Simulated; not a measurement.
# Sr: one candidate structure, part 2 of 3

Where does Sr go from the start given, alpha-boron type (R-3m, No. 166)?

DFT PBE, scalar-relativistic, plane waves, PAW. Earlier steps stand in the parts before.

### Step 3. Coarse relaxation

input.yaml reads:

```yaml
crystal:
  lattice:
    - [4.9801708248, 2.8753029663, 8.4931940913]
    - [-4.9801708248, 2.8753029663, 8.4931940913]
    - [0.0, -5.7506059324, 8.4931940913]
  atoms:
    - { symbol: Sr, position: [0.01019, 0.65361, 0.01019] }
    - { symbol: Sr, position: [0.01019, 0.01019, 0.65361] }
    - { symbol: Sr, position: [0.65361, 0.01019, 0.01019] }
    - { symbol: Sr, position: [0.98981, 0.34639, 0.98981] }
    - { symbol: Sr, position: [0.34639, 0.98981, 0.98981] }
    - { symbol: Sr, position: [0.98981, 0.98981, 0.34639] }
    - { symbol: Sr, position: [0.22118, 0.6306, 0.22118] }
    - { symbol: Sr, position: [0.22118, 0.22118, 0.6306] }
    - { symbol: Sr, position: [0.6306, 0.22118, 0.22118] }
    - { symbol: Sr, position: [0.77882, 0.3694, 0.77882] }
    - { symbol: Sr, position: [0.3694, 0.77882, 0.77882] }
    - { symbol: Sr, position: [0.77882, 0.77882, 0.3694] }
basis:
  ecutwfc: 420
kpoints:
  mp_grid: { grid: [3, 3, 3] }
hamiltonian:
  xc: pbe
scf:
  occupations: { method: gaussian, width: 0.1 }
  lower_state_search: "off"
output:
  forces: true
  stress: true
  eigenvalues: true
relax:
  adjacent_minimum: "off"
  f_tol: 0.04
  max_steps: 70
  cell: { stress_tol: 0.4 }
```

What it wrote:

```text
Warning: RAYON_NUM_THREADS=1 ignored (pool sized by the plan → 1); use --threads N
Engine: dft, aarch64-unknown-linux-gnu
Pseudopotentials: kind: paw
Pseudopotential: Sr, paw, valence charge 10, recommended cutoff 420 eV (normal), Sr.paw
Functional definition: PBE
  parameter kappa = 0.804
  parameter beta = 0.06672455060314922
  exchange = pbe_x(kappa = kappa, mu = beta*pi^2/3)
  correlation = pbe_c(beta = beta)
Crystal: 12 atoms, lattice volume = 729.710 Å³
Basis set: ecut = 420 eV, 14195 PW (Γ), exchange–correlation on 144×144×144 points (8 copies of the dense FFT grid, shifted against one another)
Bands: 72, of which v1, the nominal top of the filled ones, is band 60 counted from 1 (59 counted from 0)
Symmetry: 12 space group operations
Space group: R-3m (ITA 166), of the structure as read, at distance tolerance 9.0e-5 Å
k-points: 6 of 27
Non-local potential: Sr, projectors of the file, l = 0: 3, l = 1: 2, l = 2: 2
PAW form: soft (Blöchl's): semilocal exchange-correlation on the pseudo side does not see the compensation charge
PAW one-centre angular grid: Sr, 110 points (default); XC on 64 Gauss nodes
Initial density: superposition of atomic densities (neutral atoms: chi_scale 0, normalization atom), corrected by the library's trained network
Initial wavefunctions: pseudopotential atomic-orbital guess
Functional: x = pbe(κ = 0.804, μ = 0.2195149727645171), c = pbe(β = 0.06672455060314922)
SCF iter   1: F=—  HF=-42519.182793 eV  |F-HF|=—  |Δ(HF+E_count)|=         —  Δρ=2.70e-3  dr2=4.70e-1  ethr=1.77e-3  ⟨swp⟩=13.8  Hψ=2627  notcnv=0
preconditioner: auto → LDOS  [metal: Δε(μ)=0.049 eV  Ē_g=1.510 eV  σ=0.100 eV  W_gap=0.26  n_scr=112 (ndim 8)  ℏωp=6.7 eV  f_vac=0.044  D(μ)=29.42/eV (n_scr^D=258)  β→1.0]
SCF iter   2: F=—  HF=-42519.148527 eV  |F-HF|=—  |Δ(HF+E_count)|=   3.43e-2  Δρ=1.46e-3  dr2=4.26e-2  ethr=3.92e-4  ⟨swp⟩=3.0  Hψ=599  notcnv=0  defer=6
SCF iter   3: F=—  HF=-42519.152425 eV  |F-HF|=—  |Δ(HF+E_count)|=   3.90e-3  Δρ=8.15e-4  dr2=2.05e-2  ethr=3.55e-5  ⟨swp⟩=2.5  Hψ=741  notcnv=0  defer=6
SCF iter   4: F=—  HF=-42519.150776 eV  |F-HF|=—  |Δ(HF+E_count)|=   1.65e-3  Δρ=2.69e-4  dr2=1.42e-3  ethr=1.71e-5  ⟨swp⟩=2.0  Hψ=721  notcnv=0  defer=6
SCF iter   5: F=—  HF=-42519.151024 eV  |F-HF|=—  |Δ(HF+E_count)|=   2.48e-4  Δρ=8.10e-5  dr2=1.44e-4  ethr=1.19e-6  ⟨swp⟩=2.8  Hψ=755  notcnv=0  defer=6
SCF iter   6: F=—  HF=-42519.151047 eV  |F-HF|=—  |Δ(HF+E_count)|=   2.38e-5  Δρ=3.98e-5  dr2=2.80e-5  ethr=1.20e-7  ⟨swp⟩=2.8  Hψ=692  notcnv=0  defer=6
SCF iter   7: F=—  HF=-42519.150666 eV  |F-HF|=—  |Δ(HF+E_count)|=   3.81e-4  Δρ=1.15e-5  dr2=2.20e-6  ethr=2.33e-8  ⟨swp⟩=2.2  Hψ=682  notcnv=0  defer=7
SCF iter   8: F=—  HF=-42519.150668 eV  |F-HF|=—  |Δ(HF+E_count)|=   1.59e-6  Δρ=3.68e-6  dr2=3.19e-7  ethr=1.83e-9  ⟨swp⟩=2.8  Hψ=734  notcnv=0  defer=7
SCF iter   9: F=-42519.150668 eV  HF=-42519.150668 eV  |F-HF|=6.10e-9  |Δ(HF+E_count)|=   1.45e-7  Δρ=1.24e-6  dr2=2.18e-8  ethr=8.33e-11  ⟨swp⟩=18.5  Hψ=2369  notcnv=0
SCF 1 converged in 9 iterations: F = -42519.150668 eV  dr2 = 2.18e-8
relax step   1: F+E_penalty+E_count = -42519.15066778 eV  Δ(F+E_penalty+E_count) = +0.000e0 eV  max|allowed force component| = 1.162e0 eV/Å  Δτ_max = 0.0000 Å  P = +3.953 GPa  Ω = 729.710 Å³  (9 SCF iters, dr2 threshold 1.00e-7 eV, accepted)
Crystal: 12 atoms, lattice volume = 812.158 Å³
Basis set: ecut = 420 eV, 15917 PW (Γ), exchange–correlation on 144×144×144 points (8 copies of the dense FFT grid, shifted against one another)
Initial density: handed on by an earlier stage of this run
Initial wavefunctions: those handed on with the density
iter 1 solved again at ethr=1.51e-3 eV; its pass at ethr=3.10e-3 eV (dr2=1.81e0 eV) is discarded
SCF iter   1: F=—  HF=-42521.975598 eV  |F-HF|=—  |Δ(HF+E_count)|=         —  Δρ=4.85e-3  dr2=1.92e0  ethr=1.51e-3  ⟨swp⟩=1.0  Hψ=2820  notcnv=0
preconditioner: auto → LDOS  [metal: Δε(μ)=0.006 eV  Ē_g=1.537 eV  σ=0.100 eV  W_gap=0.03  n_scr=112 (ndim 8)  ℏωp=6.4 eV  f_vac=0.045  D(μ)=26.03/eV (n_scr^D=174)  β→1.0]
SCF iter   2: F=—  HF=-42521.736955 eV  |F-HF|=—  |Δ(HF+E_count)|=   2.39e-1  Δρ=1.95e-3  dr2=1.16e-1  ethr=1.51e-3  ⟨swp⟩=4.2  Hψ=648  notcnv=0
SCF iter   3: F=—  HF=-42521.740347 eV  |F-HF|=—  |Δ(HF+E_count)|=   3.39e-3  Δρ=9.17e-4  dr2=3.47e-2  ethr=9.69e-5  ⟨swp⟩=2.5  Hψ=797  notcnv=0
SCF iter   4: F=—  HF=-42521.737176 eV  |F-HF|=—  |Δ(HF+E_count)|=   3.17e-3  Δρ=2.97e-4  dr2=6.11e-3  ethr=2.89e-5  ⟨swp⟩=2.2  Hψ=659  notcnv=0
SCF iter   5: F=—  HF=-42521.737107 eV  |F-HF|=—  |Δ(HF+E_count)|=   6.85e-5  Δρ=9.39e-5  dr2=2.20e-4  ethr=5.09e-6  ⟨swp⟩=2.3  Hψ=493  notcnv=0
SCF iter   6: F=—  HF=-42521.736812 eV  |F-HF|=—  |Δ(HF+E_count)|=   2.95e-4  Δρ=4.29e-5  dr2=3.56e-5  ethr=1.84e-7  ⟨swp⟩=3.0  Hψ=821  notcnv=0
SCF iter   7: F=—  HF=-42521.736813 eV  |F-HF|=—  |Δ(HF+E_count)|=   1.20e-6  Δρ=1.39e-5  dr2=3.91e-6  ethr=2.96e-8  ⟨swp⟩=2.0  Hψ=739  notcnv=0
SCF iter   8: F=-42521.736814 eV  HF=-42521.736814 eV  |F-HF|=1.22e-7  |Δ(HF+E_count)|=   1.14e-6  Δρ=4.51e-6  dr2=7.69e-7  ethr=1.00e-9  ⟨swp⟩=15.0  Hψ=2363  notcnv=0
SCF 2 converged in 8 iterations: F = -42521.736814 eV  dr2 = 7.69e-7
relax step   2: F+E_penalty+E_count = -42521.73681421 eV  Δ(F+E_penalty+E_count) = -2.586e0 eV  max|allowed force component| = 3.366e-1 eV/Å  Δτ_max = 0.1539 Å  P = +2.058 GPa  Ω = 812.158 Å³  energy of the carried Pulay correction = -8.694e-4 eV  (8 SCF iters, dr2 threshold 1.20e-6 eV, accepted)
Crystal: 12 atoms, lattice volume = 885.926 Å³
Basis set: ecut = 420 eV, 17377 PW (Γ), exchange–correlation on 144×144×144 points (8 copies of the dense FFT grid, shifted against one another)
iter 1 solved again at ethr=3.09e-4 eV; its pass at ethr=3.10e-3 eV (dr2=3.71e-1 eV) is discarded
SCF iter   1: F=—  HF=-42522.816826 eV  |F-HF|=—  |Δ(HF+E_count)|=         —  Δρ=2.16e-3  dr2=3.52e-1  ethr=3.09e-4  ⟨swp⟩=1.2  Hψ=2583  notcnv=0
preconditioner: auto → LDOS  [metal: Δε(μ)=0.014 eV  Ē_g=1.546 eV  σ=0.100 eV  W_gap=0.08  n_scr=118 (ndim 8)  ℏωp=6.1 eV  f_vac=0.054  D(μ)=24.03/eV (n_scr^D=168)  β→1.0]
SCF iter   2: F=—  HF=-42522.779578 eV  |F-HF|=—  |Δ(HF+E_count)|=   3.72e-2  Δρ=6.94e-4  dr2=1.36e-2  ethr=2.94e-4  ⟨swp⟩=2.2  Hψ=507  notcnv=0
SCF iter   3: F=—  HF=-42522.781299 eV  |F-HF|=—  |Δ(HF+E_count)|=   1.72e-3  Δρ=4.06e-4  dr2=7.42e-3  ethr=1.14e-5  ⟨swp⟩=2.0  Hψ=672  notcnv=0
SCF iter   4: F=—  HF=-42522.780713 eV  |F-HF|=—  |Δ(HF+E_count)|=   5.86e-4  Δρ=1.51e-4  dr2=7.15e-4  ethr=6.18e-6  ⟨swp⟩=2.0  Hψ=616  notcnv=0
SCF iter   5: F=—  HF=-42522.780380 eV  |F-HF|=—  |Δ(HF+E_count)|=   3.33e-4  Δρ=4.03e-5  dr2=4.20e-5  ethr=5.96e-7  ⟨swp⟩=3.7  Hψ=746  notcnv=0
SCF iter   6: F=—  HF=-42522.780387 eV  |F-HF|=—  |Δ(HF+E_count)|=   6.30e-6  Δρ=1.29e-5  dr2=2.65e-6  ethr=3.50e-8  ⟨swp⟩=3.0  Hψ=815  notcnv=0
SCF iter   7: F=-42522.780387 eV  HF=-42522.780387 eV  |F-HF|=2.63e-7  |Δ(HF+E_count)|=   4.56e-7  Δρ=5.19e-6  dr2=4.84e-7  ethr=1.00e-9  ⟨swp⟩=15.7  Hψ=2453  notcnv=0
SCF 3 converged in 7 iterations: F = -42522.780387 eV  dr2 = 4.84e-7
relax step   3: F+E_penalty+E_count = -42522.78038674 eV  Δ(F+E_penalty+E_count) = -1.044e0 eV  max|allowed force component| = 1.958e-1 eV/Å  Δτ_max = 0.1075 Å  P = +1.159 GPa  Ω = 885.926 Å³  energy of the carried Pulay correction = -1.573e-3 eV  (7 SCF iters, dr2 threshold 1.20e-6 eV, accepted)
[... from here on, the SCF cycles and remarks between the steps are left out ...]
relax step   4: F+E_penalty+E_count = -42523.29760966 eV  Δ(F+E_penalty+E_count) = -5.172e-1 eV  max|allowed force component| = 1.078e-1 eV/Å  Δτ_max = 0.0744 Å  P = +0.536 GPa  Ω = 952.870 Å³  energy of the carried Pulay correction = -2.158e-3 eV  (7 SCF iters, dr2 threshold 1.20e-6 eV, accepted)
relax step   5: F+E_penalty+E_count = -42523.61880828 eV  Δ(F+E_penalty+E_count) = -3.212e-1 eV  max|allowed force component| = 8.602e-2 eV/Å  Δτ_max = 0.1137 Å  P = +0.242 GPa  Ω = 975.159 Å³  energy of the carried Pulay correction = -2.343e-3 eV  (7 SCF iters, dr2 threshold 1.20e-6 eV, accepted)
relax step   6: F+E_penalty+E_count = -42523.86872097 eV  Δ(F+E_penalty+E_count) = -2.499e-1 eV  max|allowed force component| = 9.535e-2 eV/Å  Δτ_max = 0.1210 Å  P = -0.000 GPa  Ω = 985.256 Å³  energy of the carried Pulay correction = -2.425e-3 eV  (7 SCF iters, dr2 threshold 1.20e-6 eV, accepted)
relax step   7: F+E_penalty+E_count = -42524.08617512 eV  Δ(F+E_penalty+E_count) = -2.175e-1 eV  max|allowed force component| = 1.040e-1 eV/Å  Δτ_max = 0.2000 Å  P = -0.216 GPa  Ω = 977.303 Å³  energy of the carried Pulay correction = -2.360e-3 eV  (8 SCF iters, dr2 threshold 5.68e-7 eV, accepted)
relax step   8: F+E_penalty+E_count = -42524.25244457 eV  Δ(F+E_penalty+E_count) = -1.663e-1 eV  max|allowed force component| = 8.319e-2 eV/Å  Δτ_max = 0.1954 Å  P = -0.178 GPa  Ω = 943.470 Å³  energy of the carried Pulay correction = -2.079e-3 eV  (7 SCF iters, dr2 threshold 6.76e-7 eV, accepted)
relax step   9: F+E_penalty+E_count = -42524.37885039 eV  Δ(F+E_penalty+E_count) = -1.264e-1 eV  max|allowed force component| = 3.346e-2 eV/Å  Δτ_max = 0.1959 Å  P = -0.056 GPa  Ω = 911.510 Å³  energy of the carried Pulay correction = -1.802e-3 eV  (8 SCF iters, dr2 threshold 4.32e-7 eV, accepted)
relax step  10: F+E_penalty+E_count = -42524.40179658 eV  Δ(F+E_penalty+E_count) = -2.295e-2 eV  max|allowed force component| = 3.886e-2 eV/Å  Δτ_max = 0.1067 Å  P = +0.089 GPa  Ω = 890.220 Å³  energy of the carried Pulay correction = -1.612e-3 eV  (9 SCF iters, accepted)
Basis set: ecut = 420 eV, 17437 PW (Γ), exchange–correlation on 180×180×180 points (8 copies of the dense FFT grid, shifted against one another)
Initial wavefunctions: pseudopotential atomic-orbital guess (no wavefunctions were taken with the density)
iter 1 solved again at ethr=9.88e-6 eV; its pass at ethr=3.10e-3 eV (dr2=1.19e-2 eV) is discarded
SCF iter   1: F=—  HF=-42524.426206 eV  |F-HF|=—  |Δ(HF+E_count)|=         —  Δρ=2.19e-4  dr2=6.77e-5  ethr=9.88e-6  ⟨swp⟩=4.8  Hψ=3391  notcnv=0
eigensolver tolerance schedule: the retry pair's looser diagonalisation over-reported the residual by 174.23 of it (diagonalisation noise at 1.26 of the residual, at the tolerance the schedule requests for it); recorded, not acted on — ethr = c·dr2/N_el stays at c = 1.0e-1
preconditioner: auto → LDOS  [metal: Δε(μ)=0.058 eV  Ē_g=1.524 eV  σ=0.100 eV  W_gap=0.31  n_scr=96 (ndim 8)  ℏωp=6.1 eV  f_vac=0.055  D(μ)=21.60/eV (n_scr^D=132)  β→1.0]
SCF iter   2: F=—  HF=-42524.426389 eV  |F-HF|=—  |Δ(HF+E_count)|=   1.84e-4  Δρ=2.18e-5  dr2=3.68e-6  ethr=5.64e-8  ⟨swp⟩=3.5  Hψ=859  notcnv=0
SCF iter   3: F=—  HF=-42524.425777 eV  |F-HF|=—  |Δ(HF+E_count)|=   6.12e-4  Δρ=6.71e-6  dr2=3.94e-7  ethr=3.07e-9  ⟨swp⟩=2.8  Hψ=838  notcnv=0
SCF iter   4: F=—  HF=-42524.425777 eV  |F-HF|=—  |Δ(HF+E_count)|=   8.32e-8  Δρ=1.43e-6  dr2=2.18e-8  ethr=3.28e-10  ⟨swp⟩=2.2  Hψ=793  notcnv=0
SCF iter   5: F=-42524.425777 eV  HF=-42524.425777 eV  |F-HF|=2.30e-9  |Δ(HF+E_count)|=  5.75e-10  Δρ=4.86e-7  dr2=5.47e-9  ethr=6.40e-12  ⟨swp⟩=12.5  Hψ=2305  notcnv=0
SCF 11 converged in 5 iterations: F = -42524.425777 eV  dr2 = 5.47e-9
relax step  11: F+E_penalty+E_count = -42524.42577689 eV  Δ(F+E_penalty+E_count) = -2.398e-2 eV  max|allowed force component| = 3.906e-2 eV/Å  Δτ_max = 0.0000 Å  P = +0.130 GPa  Ω = 890.220 Å³  stress off target by 1.80e-1 GPa  SCF on the basis re-selected at this cell (its energy is not comparable with the rows above)  (5 SCF iters)
basis re-selected at this cell: Δ(F+E_penalty+E_count) = -2.398e-2 eV, ΔP = +0.040 GPa vs the last step (what re-selecting the basis moved, of the pressure what is left beyond the Pulay correction that the steps carried, after the strain that the cell walked since its last selection, with what the two solves' SCF thresholds leave and, on support functions, any second-order correction that the steps lacked; it is no measure of the basis error at this ecutwfc). The dense FFT grid was sized anew with the basis: this SCF ran on 90×90×90 points, the steps before it on 72×72×72, so part of this shift can come from that change (see relax.cell in the input reference). This SCF's stress stands 1.80e-1 GPa from its target on what of the cell is left free (relax.cell.stress_tol is 4.00e-1 GPa) and its largest allowed force component is 3.91e-2 eV/Å (relax.f_tol is 4.00e-2 eV/Å): within both
SCF converged after 5 iterations
Free energy (F): -42524.425777 eV
Harris-Foulkes:  -42524.425777 eV  (|F-HF|=2.30e-9)
Internal energy: -42524.317764 eV  (E = F + TS)
E sigma→0 (E₀):  -42524.371771 eV
Entropy (-TS):   -0.108013 eV (-9.001 meV/atom)
Fermi energy:    3.083731 eV
--- Per-component energies (eV) ---
  E_band       = -1906.555239
  E_kinetic    = 2886.075013
  E_local      = -11362.795174  (includes V_loc(G=0)·N_el)
  E_nonlocal   = 2438.006797
  E_hartree    = 3260.907559
  E_xc         = -2046.940645
  E_vxc        = -1900.580956  (∫ρ·V_xc dr)
  E_paw        = -32336.994241  (= ΣΔE_a)
  E_vpaw       = -489.072948  (= ΣTr[D̂ρ^β])
  E_aug_tail   = -0.000014  (compensation charges beyond the density's cutoff)
  E_ewald      = -5362.577059
  E_smearing   = -0.108013  (= −TS)
  E_closure    = -0.000000  (closes the sum)
  Σ components = -42524.425777   (vs F -42524.425777, Δ=0.00e0)
--- Forces (eV/Å), atoms counted from 1 ---
  atom   1  Sr    -0.01768640     0.01021125     0.02552679
  atom   2  Sr     0.00000000    -0.02042250     0.02552679
  atom   3  Sr     0.01768640     0.01021125     0.02552679
  atom   4  Sr     0.01768640    -0.01021125    -0.02552679
  atom   5  Sr    -0.01768640    -0.01021125    -0.02552679
  atom   6  Sr    -0.00000000     0.02042250    -0.02552679
  atom   7  Sr    -0.03382565     0.01952925    -0.01832828
  atom   8  Sr     0.00000000    -0.03905850    -0.01832828
  atom   9  Sr     0.03382565     0.01952925    -0.01832828
  atom  10  Sr     0.03382565    -0.01952925     0.01832828
  atom  11  Sr    -0.03382565    -0.01952925     0.01832828
  atom  12  Sr     0.00000000     0.03905850     0.01832828
  max |Σ_I F_I| component: 1.04e-17 eV/Å
--- Stress (GPa, compression-positive) ---
        0.179590       0.000000       0.000000
        0.000000       0.179590      -0.000000
        0.000000      -0.000000       0.030102
  P = ⅓ Tr σ = 0.1298 GPa (1.298 kbar)
--- Band table (eV; the first three rows and the last of 6) ---
  k-point 0: bands = ["-34.1210", "-34.1181", "-34.1181", "-34.1176", "-34.1147", "-34.1147", "-33.6730", "-33.6570", "-33.6570", "-33.6553", "-33.6483", "-33.6483", "-16.1131", "-16.1131", "-16.1117", "-16.1067", "-16.1067", "-16.1050", "-16.0984", "-16.0955", "-16.0955", "-16.0867", "-16.0791", "-16.0562", "-16.0562", "-16.0462", "-16.0462", "-16.0366", "-16.0240", "-16.0240", "-15.8061", "-15.7261", "-15.7261", "-15.7237", "-15.7136", "-15.7136", "-15.6763", "-15.6607", "-15.6443", "-15.6247", "-15.6247", "-15.6111", "-15.6111", "-15.5919", "-15.5919", "-15.5375", "-15.5375", "-15.5061", "-0.0617", "1.3535", "1.5769", "2.0325", "2.0325", "2.1775", "2.1775", "2.1848", "2.5481", "2.5481", "2.6648", "2.9276", "2.9276", "2.9893", "3.1332", "3.2232", "3.5348", "3.5909", "3.5909", "3.6264", "3.6264", "3.6355", "3.9312", "4.0502"]
  k-point 1: bands = ["-34.1206", "-34.1192", "-34.1181", "-34.1164", "-34.1151", "-34.1147", "-33.6701", "-33.6620", "-33.6571", "-33.6564", "-33.6483", "-33.6452", "-16.1132", "-16.1100", "-16.1073", "-16.1068", "-16.1067", "-16.1032", "-16.0975", "-16.0959", "-16.0955", "-16.0863", "-16.0820", "-16.0578", "-16.0561", "-16.0524", "-16.0467", "-16.0327", "-16.0264", "-16.0240", "-15.7923", "-15.7502", "-15.7332", "-15.7306", "-15.7004", "-15.6946", "-15.6827", "-15.6804", "-15.6412", "-15.6302", "-15.6290", "-15.6061", "-15.6009", "-15.5839", "-15.5746", "-15.5438", "-15.5321", "-15.5216", "0.2338", "1.0436", "1.4161", "1.7493", "1.8562", "1.9452", "2.0351", "2.1746", "2.6919", "2.9149", "2.9260", "3.0716", "3.1574", "3.3321", "3.3347", "3.4874", "3.5601", "3.5641", "3.6490", "3.6893", "3.7675", "3.7876", "3.9669", "3.9922"]
  k-point 2: bands = ["-34.1206", "-34.1192", "-34.1181", "-34.1164", "-34.1151", "-34.1147", "-33.6701", "-33.6620", "-33.6571", "-33.6564", "-33.6483", "-33.6452", "-16.1134", "-16.1102", "-16.1074", "-16.1066", "-16.1065", "-16.1034", "-16.0986", "-16.0965", "-16.0935", "-16.0863", "-16.0822", "-16.0573", "-16.0570", "-16.0517", "-16.0469", "-16.0319", "-16.0262", "-16.0251", "-15.7921", "-15.7502", "-15.7337", "-15.7303", "-15.7006", "-15.6944", "-15.6825", "-15.6804", "-15.6413", "-15.6302", "-15.6289", "-15.6061", "-15.6009", "-15.5838", "-15.5746", "-15.5438", "-15.5321", "-15.5217", "0.2735", "1.1669", "1.2058", "1.5613", "1.5831", "1.9414", "2.3883", "2.6323", "2.8481", "2.9488", "3.0079", "3.0313", "3.0669", "3.1788", "3.3017", "3.4514", "3.4934", "3.5611", "3.5897", "3.6450", "3.6840", "3.7255", "3.8282", "3.9276"]
  k-point 5: bands = ["-34.1206", "-34.1192", "-34.1181", "-34.1165", "-34.1151", "-34.1147", "-33.6701", "-33.6620", "-33.6571", "-33.6564", "-33.6483", "-33.6452", "-16.1133", "-16.1107", "-16.1074", "-16.1068", "-16.1058", "-16.1039", "-16.0997", "-16.0944", "-16.0937", "-16.0859", "-16.0827", "-16.0581", "-16.0567", "-16.0516", "-16.0468", "-16.0303", "-16.0277", "-16.0253", "-15.7920", "-15.7500", "-15.7337", "-15.7305", "-15.7006", "-15.6946", "-15.6822", "-15.6804", "-15.6415", "-15.6301", "-15.6289", "-15.6061", "-15.6009", "-15.5839", "-15.5746", "-15.5438", "-15.5322", "-15.5217", "0.3885", "0.8618", "1.0811", "1.6122", "1.8455", "2.0991", "2.4533", "2.5158", "2.7896", "2.9196", "2.9265", "3.1401", "3.1634", "3.2092", "3.2892", "3.3098", "3.5518", "3.5650", "3.6075", "3.6671", "3.7011", "3.7478", "3.7795", "3.8808"]
--- Relaxed structure (10 steps of the walk, 10 accepted, 1 SCFs on fresh bases) ---
  F+E_penalty+E_count = -42524.42577689 eV   max|allowed force component| = 3.906e-2 eV/Å   (the final SCF, on the basis selected at the relaxed cell)
  cell:  # Å, volume = 890.2198 Å³
    - [4.879122310839445, 2.81696257961463, 10.795013681172621]
    - [-4.879122310839445, 2.81696257961463, 10.795013681172621]
    - [3.2558615202131892e-34, -5.633925159102157, 10.795013681205788]
  atoms:
    - { symbol: Sr, position: [0.08245428865363791, 0.5248600702223191, 0.08245428865363788] }
    - { symbol: Sr, position: [0.08245428865363785, 0.08245428865363785, 0.5248600702223193] }
    - { symbol: Sr, position: [0.5248600702223191, 0.08245428865363791, 0.08245428865363788] }
    - { symbol: Sr, position: [0.9175457113463619, 0.4751399297776807, 0.917545711346362] }
    - { symbol: Sr, position: [0.4751399297776807, 0.9175457113463619, 0.917545711346362] }
    - { symbol: Sr, position: [0.9175457113463619, 0.9175457113463619, 0.47513992977768055] }
    - { symbol: Sr, position: [0.22860082443160246, 0.6280019065934905, 0.22860082443160243] }
    - { symbol: Sr, position: [0.22860082443160237, 0.22860082443160237, 0.6280019065934905] }
    - { symbol: Sr, position: [0.6280019065934905, 0.22860082443160246, 0.22860082443160243] }
    - { symbol: Sr, position: [0.7713991755683973, 0.3719980934065093, 0.7713991755683972] }
    - { symbol: Sr, position: [0.3719980934065093, 0.7713991755683973, 0.7713991755683972] }
    - { symbol: Sr, position: [0.7713991755683973, 0.7713991755683973, 0.37199809340650947] }
```

Run time: 12 min. Hardware: 1 thread of an Arm CPU, shared host; peak memory 1.3 GiB.

Relaxation path:

```csv
step,energy from step 1 (eV/cell),largest force component (eV/Å),pressure (GPa),volume (Å³)
1,0.0000,1.1620,3.95,729.71
2,-2.5861,0.3366,2.06,812.16
3,-3.6297,0.1958,1.16,885.93
4,-4.1469,0.1078,0.54,952.87
5,-4.4681,0.0860,0.24,975.16
6,-4.7181,0.0954,0.00,985.26
7,-4.9355,0.1040,-0.22,977.30
8,-5.1018,0.0832,-0.18,943.47
9,-5.2282,0.0335,-0.06,911.51
10,-5.2511,0.0389,0.09,890.22
11,-5.2751,0.0391,0.13,890.22
```

Step 1 is the start. Step 11 repeats the geometry before it on a plane-wave basis chosen anew for that cell, so its energy need not be comparable with the rows above.

Lengths and angles in the start's conventional setting:

|  | before | after | change |
| --- | --- | --- | --- |
| a (Å) | 9.960 | 9.758 | -2.0 % |
| b (Å) | 9.960 | 9.758 | -2.0 % |
| c (Å) | 25.480 | 32.385 | +27.1 % |
| volume (Å³/atom) | 60.81 | 74.18 | +22.0 % |
| shortest distance (Å) | 3.385 | 3.851 | +13.8 % |
| space group (0.01 Å) | R-3m | R-3m | same |

Forces and stress were held to the start's 12 operations: a distortion of lower symmetry was not tested.

[end of part 2 of 3]
